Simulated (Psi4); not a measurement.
**InHF2 (SMILES [F][InH][F]): wB97X/def2-TZVP (core potential)**

What is the vertical ionisation energy of InHF2 at wB97X/def2-TZVP (core potential)? 

Program for the calculation: Psi4 1.11.

1 further run of the same task is left out (set aside as unsound or not needed). Runs told in other sessions of the task aren't counted.

## Step 1: Starting point

InHF2 has 4 atoms, charge 0, and is taken as a singlet. SMILES: `[F][InH][F]`. The coordinates come from a PBE0-D4/def2-TZVP relaxation.

Bond lengths: F1–In2 1.935 Å, In2–F3 1.935 Å, In2–H4 1.681 Å. Angles: F1–In2–F3 106.8°, F1–In2–H4 126.6°, F3–In2–H4 126.6°.

## Step 2: A single-point energy at wB97X/def2-TZVP (core potential)

Contents of calc.py:

```python
import psi4

psi4.set_memory('2200 MB')
psi4.set_num_threads(1)
psi4.core.set_output_file('psi4.out', False)

molecule = psi4.geometry("""
0 1
F     -1.694300    -0.668800     0.241700
In     0.043800     0.113800    -0.088400
F      1.340800    -1.004700     0.811200
H      0.365400     1.499400    -0.984800
units angstrom
symmetry c1
""")

psi4.set_options({
    'basis': 'def2-TZVP',
    'puream': True,
    'e_convergence': 1e-09,
    'd_convergence': 1e-08,
    'scf_type': 'pk',
    'dft_radial_points': 99,
    'dft_spherical_points': 590,
})

e_tot = psi4.energy('wb97x')
print('E =', round(e_tot, 9))
```

The run is started by

```
$ python calc.py
```

psi4.out:

```text
[...]
    !!!  WARNING: ECP capability is in beta. Please check occupations closely.  !!!
[...]
  Running in c1 symmetry.
[...]
  Nuclear repulsion =  126.753633381027427
[...]
  Multiplicity = 1
[...]
  Nalpha       = 20
  Nbeta        = 20
[...]
    Number of basis functions: 118
[...]
   @RKS iter   1:  -390.35708378697507   -1.45557e+00   6.65680e-03 ADIIS/DIIS
[...]
   @RKS iter  12:  -390.55827776864771   -3.97904e-13   2.13990e-09 DIIS
[...]
    Orbital Energies [Eh]
    ---------------------
    Doubly Occupied:
       1A    -24.682328     2A    -24.682318     3A     -4.820163
       4A     -3.238813     5A     -3.225198     6A     -3.224453
       7A     -1.239576     8A     -1.237897     9A     -0.926301
      10A     -0.922254    11A     -0.921049    12A     -0.916556
      13A     -0.907584    14A     -0.583687    15A     -0.507257
      16A     -0.503161    17A     -0.494589    18A     -0.481192
      19A     -0.474259    20A     -0.456324
[...]
  @RKS Final Energy:  -390.55827776864771
   => Energetics <=
    Nuclear Repulsion Energy =            126.7536333810274272
    One-Electron Energy =                -868.0392572887658389
    Two-Electron Energy =                 377.7039684910952246
    DFT Exchange-Correlation Energy =     -26.9766223520044619
    Empirical Dispersion Energy =           0.0000000000000000
    VV10 Nonlocal Energy =                  0.0000000000000000
    Total Energy =                       -390.5582777686477129
[...]
 Multipole Moments:
 ------------------------------------------------------------------------------------
     Multipole            Electronic (a.u.)      Nuclear  (a.u.)        Total (a.u.)
 ------------------------------------------------------------------------------------
 L = 1.  Multiply by 2.5417464519 to convert [e a0] to [Debye]
 Dipole X            :          3.2045715           -2.9377079            0.2668637
 Dipole Y            :         13.8123869          -12.6618980            1.1504890
 Dipole Z            :         -8.9340897            8.1899711           -0.7441186
 Magnitude           :                                                    1.3959060
[...]
```

On the terminal:

```text
E = -390.558277769
```

It took 14 s on 1 thread of Intel Xeon 6975P-C (Granite Rapids), shared host; peak memory 0.86 GiB.

## Step 3: The doublet cation: energy and forces at U-wB97X/def2-TZVP (core potential)

Contents of job.inp:

```
memory 2200 MB

molecule {
  1 2
  F     -1.694300    -0.668800     0.241700
  In     0.043800     0.113800    -0.088400
  F      1.340800    -1.004700     0.811200
  H      0.365400     1.499400    -0.984800
  symmetry c1
}

set basis def2-TZVP
set reference uks
set puream true
set e_convergence 1e-09
set d_convergence 1e-08
set scf_type pk
set dft_radial_points 99
set dft_spherical_points 590
set maxiter 100

result, w = gradient('wb97x', return_wfn=True)
oeprop(w, 'MAYER_INDICES', 'DIPOLE', 'QUADRUPOLE', title='WB97X')
```

The run is started by

```
$ psi4 -i job.inp -o job.out -n 1
```

job.out, shortened:

```text
[...]
    !!!  WARNING: ECP capability is in beta. Please check occupations closely.  !!!
[...]
  Running in c1 symmetry.
[...]
  Nuclear repulsion =  126.753633381027427
[...]
  Multiplicity = 2
[...]
  Nalpha       = 20
  Nbeta        = 19
[...]
    Number of basis functions: 118
[...]
   @UKS iter   1:  -389.84515581884273   -9.43644e-01   6.44744e-03 ADIIS/DIIS
[...]
   @UKS iter  25:  -390.08821141553000   -1.76215e-11   7.33992e-09 DIIS
[...]
   @S^2 Observed:                7.770685555E-01
[...]
  @UKS Final Energy:  -390.08821141553000
   => Energetics <=
    Nuclear Repulsion Energy =            126.7536333810274272
    One-Electron Energy =                -856.7822722701930616
    Two-Electron Energy =                 366.7181728215159069
    DFT Exchange-Correlation Energy =     -26.7777453478802236
    Empirical Dispersion Energy =           0.0000000000000000
    VV10 Nonlocal Energy =                  0.0000000000000000
    Total Energy =                       -390.0882114155299973
  UHF NO Occupations:
  HONO-2 :   18  A 1.9964697
  HONO-1 :   19  A 1.9901840
[...]
  -Total Gradient:
     Atom            X                  Y                   Z
    ------   -----------------  -----------------  -----------------
       1       -0.004711407653    -0.009177719282     0.005643800306
       2        0.007675164177     0.033061157662    -0.021384665800
       3        0.000321613727    -0.009735515272     0.006588713401
       4       -0.003159430080    -0.013603979082     0.008800039853
[...]
 Multipole Moments:
 ------------------------------------------------------------------------------------
     Multipole            Electronic (a.u.)      Nuclear  (a.u.)        Total (a.u.)
 ------------------------------------------------------------------------------------
 L = 1.  Multiply by 2.5417464519 to convert [e a0] to [Debye]
 Dipole X            :          3.2767769           -2.9377079            0.3390690
 Dipole Y            :         14.1225127          -12.6618980            1.4606147
 Dipole Z            :         -9.1347276            8.1899711           -0.9447564
 Magnitude           :                                                    1.7722663
 L = 2.  Multiply by 1.3450342976 to convert [e a0^2] to [Debye ang]
 Quadrupole XX       :       -174.3696177          150.5557246          -23.8138931
 Quadrupole XY       :          6.1885230           -5.5075707            0.6809523
[...]
```

Run time: 49 s. Hardware: 1 thread of Intel Xeon 6975P-C (Granite Rapids), shared host; peak memory 0.88 GiB.

## Step 4: Summary of results

Level: wB97X/def2-TZVP (core potential).

| quantity | value |
| --- | --- |
| singlet InHF2: total energy | -390.55828 Eh |
| singlet InHF2: dipole moment | 3.55 D |
| singlet InHF2: HOMO energy | -12.42 eV |
| singlet InHF2: LUMO energy | 0.08 eV |
| singlet InHF2: HOMO–LUMO gap | 12.50 eV |
| doublet cation: total energy | -390.08821 Eh |
| doublet cation: HOMO energy (highest over α and β) | -19.16 eV |
| doublet cation: LUMO energy (lowest over α and β) | -13.17 eV |
| doublet cation: ⟨S²⟩ | 0.777 |
| doublet cation: largest force on an atom | 2.063 eV/Å |
| vertical ionisation energy (to the doublet cation) | 12.791 eV |

**Reading.** The vertical ionisation energy comes to 12.79 eV (295 kcal/mol). −ε(HOMO) before ionisation, 12.42 eV, is 0.37 eV below this ionisation energy.
